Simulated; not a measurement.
# C2H9AlClN: the cost of one run

Computed with an electronic-structure code, Gaussian basis. Level: PBE0-D4/def2-SVP.

22 further runs of the same task are left out: 22 set aside as unsound or not needed.

### Step 1. The starting structure

The first end: 14 atoms, charge 0, spin multiplicity 1.

Atoms are counted from 1 here; the program's logs count them from 0.

Bond lengths: Al1–C2 1.961 Å, Al1–C3 1.961 Å, Al1–Cl4 2.165 Å, Al1–N6 2.051 Å, C2–H7 1.096 Å, C2–H8 1.095 Å, C2–H9 1.095 Å, C3–H10 1.095 Å, C3–H11 1.095 Å, C3–H12 1.096 Å, H5–N6 1.016 Å, N6–H13 1.016 Å, N6–H14 1.015 Å. Angles: C2–Al1–C3 121.5°, C2–Al1–Cl4 114.4°, C2–Al1–N6 102.9°, C3–Al1–Cl4 114.4°, C3–Al1–N6 102.9°, Cl4–Al1–N6 94.9°, Al1–C2–H7 112.5°, Al1–C2–H8 112.6°, Al1–C2–H9 110.7°, H7–C2–H8 107.7°, H7–C2–H9 106.5°, H8–C2–H9 106.4°, Al1–C3–H10 112.6°, Al1–C3–H11 110.7°, Al1–C3–H12 112.5°, H10–C3–H11 106.4°, H10–C3–H12 107.7°, H11–C3–H12 106.5° and more.

Geometry (Å):

```
atom    x (Å)    y (Å)    z (Å)
 Al1   0.1467  -0.3036   0.4179
  C2  -0.1971   1.3998   1.3270
  C3  -1.3147  -1.3910  -0.3089
 Cl4   1.7864  -1.4478   1.2493
  H5   2.0023   0.7844  -0.9907
  N6   1.1687   0.2728  -1.2639
  H7  -0.8584   2.0567   0.7505
  H8   0.7213   1.9567   1.5398
  H9  -0.6884   1.2324   2.2910
 H10  -0.9554  -2.2283  -0.9161
 H11  -1.9118  -1.8274   0.4984
 H12  -2.0060  -0.8055  -0.9258
 H13   1.4744  -0.5534  -1.7692
 H14   0.6321   0.8544  -1.8993
```

The second end:

```mol
C2H9AlClN
  3D, bonds by distance, orders not assigned

 14 12  0  0  0  0  0  0  0  0999 V2000
    0.5206   -1.0445   -0.3681 Al  0  0
   -0.0515    1.7091    1.3030 C   0  0
   -1.4012   -1.2827   -0.3520 C   0  0
    1.7179   -1.8283    1.1825 Cl  0  0
    0.4916    1.7092    0.3554 H   0  0
    1.4020   -0.2888   -1.6933 N   0  0
   -1.1232    1.6558    1.1148 H   0  0
    0.1794    2.6313    1.8355 H   0  0
    0.2595    0.8635    1.9185 H   0  0
   -1.6674   -2.2948   -0.6716 H   0  0
   -1.8079   -1.1457    0.6528 H   0  0
   -1.9036   -0.5814   -1.0231 H   0  0
    2.4047   -0.2076   -1.7368 H   0  0
    0.9795    0.1050   -2.5178 H   0  0
  1  3  8  0
  1  4  8  0
  1  6  8  0
  2  5  8  0
  2  7  8  0
  2  8  8  0
  2  9  8  0
  3 10  8  0
  3 11  8  0
  3 12  8  0
  6 13  8  0
  6 14  8  0
M  END
```

### Step 2. The band at PBE0-D4/def2-SVP

The input, neb/in.yaml:

```yaml
crystal:
  periodic: [false, false, false]
  atoms:
    - {symbol: Al, position_ang: [0.146734, -0.303635, 0.417861]}
    - {symbol: C, position_ang: [-0.197132, 1.399758, 1.327019]}
    - {symbol: C, position_ang: [-1.314714, -1.390985, -0.308899]}
    - {symbol: Cl, position_ang: [1.786437, -1.447788, 1.249260]}
    - {symbol: H, position_ang: [2.002350, 0.784365, -0.990721]}
    - {symbol: N, position_ang: [1.168715, 0.272774, -1.263908]}
    - {symbol: H, position_ang: [-0.858374, 2.056732, 0.750496]}
    - {symbol: H, position_ang: [0.721283, 1.956719, 1.539827]}
    - {symbol: H, position_ang: [-0.688446, 1.232437, 2.291026]}
    - {symbol: H, position_ang: [-0.955386, -2.228343, -0.916101]}
    - {symbol: H, position_ang: [-1.911756, -1.827423, 0.498416]}
    - {symbol: H, position_ang: [-2.006014, -0.805528, -0.925809]}
    - {symbol: H, position_ang: [1.474438, -0.553368, -1.769231]}
    - {symbol: H, position_ang: [0.632065, 0.854384, -1.899337]}
basis:
  gaussian: {orbitals: def2-SVP}
hamiltonian: {xc: pbe0, dispersion: d4}
neb:
  images: 5
  climbing: true
  max_iterations: 40
  initial_path: idpp
  final_atoms:
    - {symbol: Al, position_ang: [0.520564, -1.044478, -0.368058]}
    - {symbol: C, position_ang: [-0.051550, 1.709118, 1.303024]}
    - {symbol: C, position_ang: [-1.401237, -1.282702, -0.351973]}
    - {symbol: Cl, position_ang: [1.717884, -1.828343, 1.182490]}
    - {symbol: H, position_ang: [0.491564, 1.709163, 0.355364]}
    - {symbol: N, position_ang: [1.402049, -0.288753, -1.693316]}
    - {symbol: H, position_ang: [-1.123234, 1.655753, 1.114826]}
    - {symbol: H, position_ang: [0.179415, 2.631347, 1.835503]}
    - {symbol: H, position_ang: [0.259526, 0.863495, 1.918504]}
    - {symbol: H, position_ang: [-1.667389, -2.294790, -0.671623]}
    - {symbol: H, position_ang: [-1.807896, -1.145662, 0.652805]}
    - {symbol: H, position_ang: [-1.903633, -0.581384, -1.023079]}
    - {symbol: H, position_ang: [2.404676, -0.207643, -1.736772]}
    - {symbol: H, position_ang: [0.979459, 0.104978, -2.517796]}
```

The run is started by

```sh
$ dft run in.yaml --threads 8 --pin off --events-out ev --progress --plain --max-ram 19148MiB
```

**Question.** How long does this run take on 8 threads of Intel Xeon 6975P-C, shared host?

About 70 s.
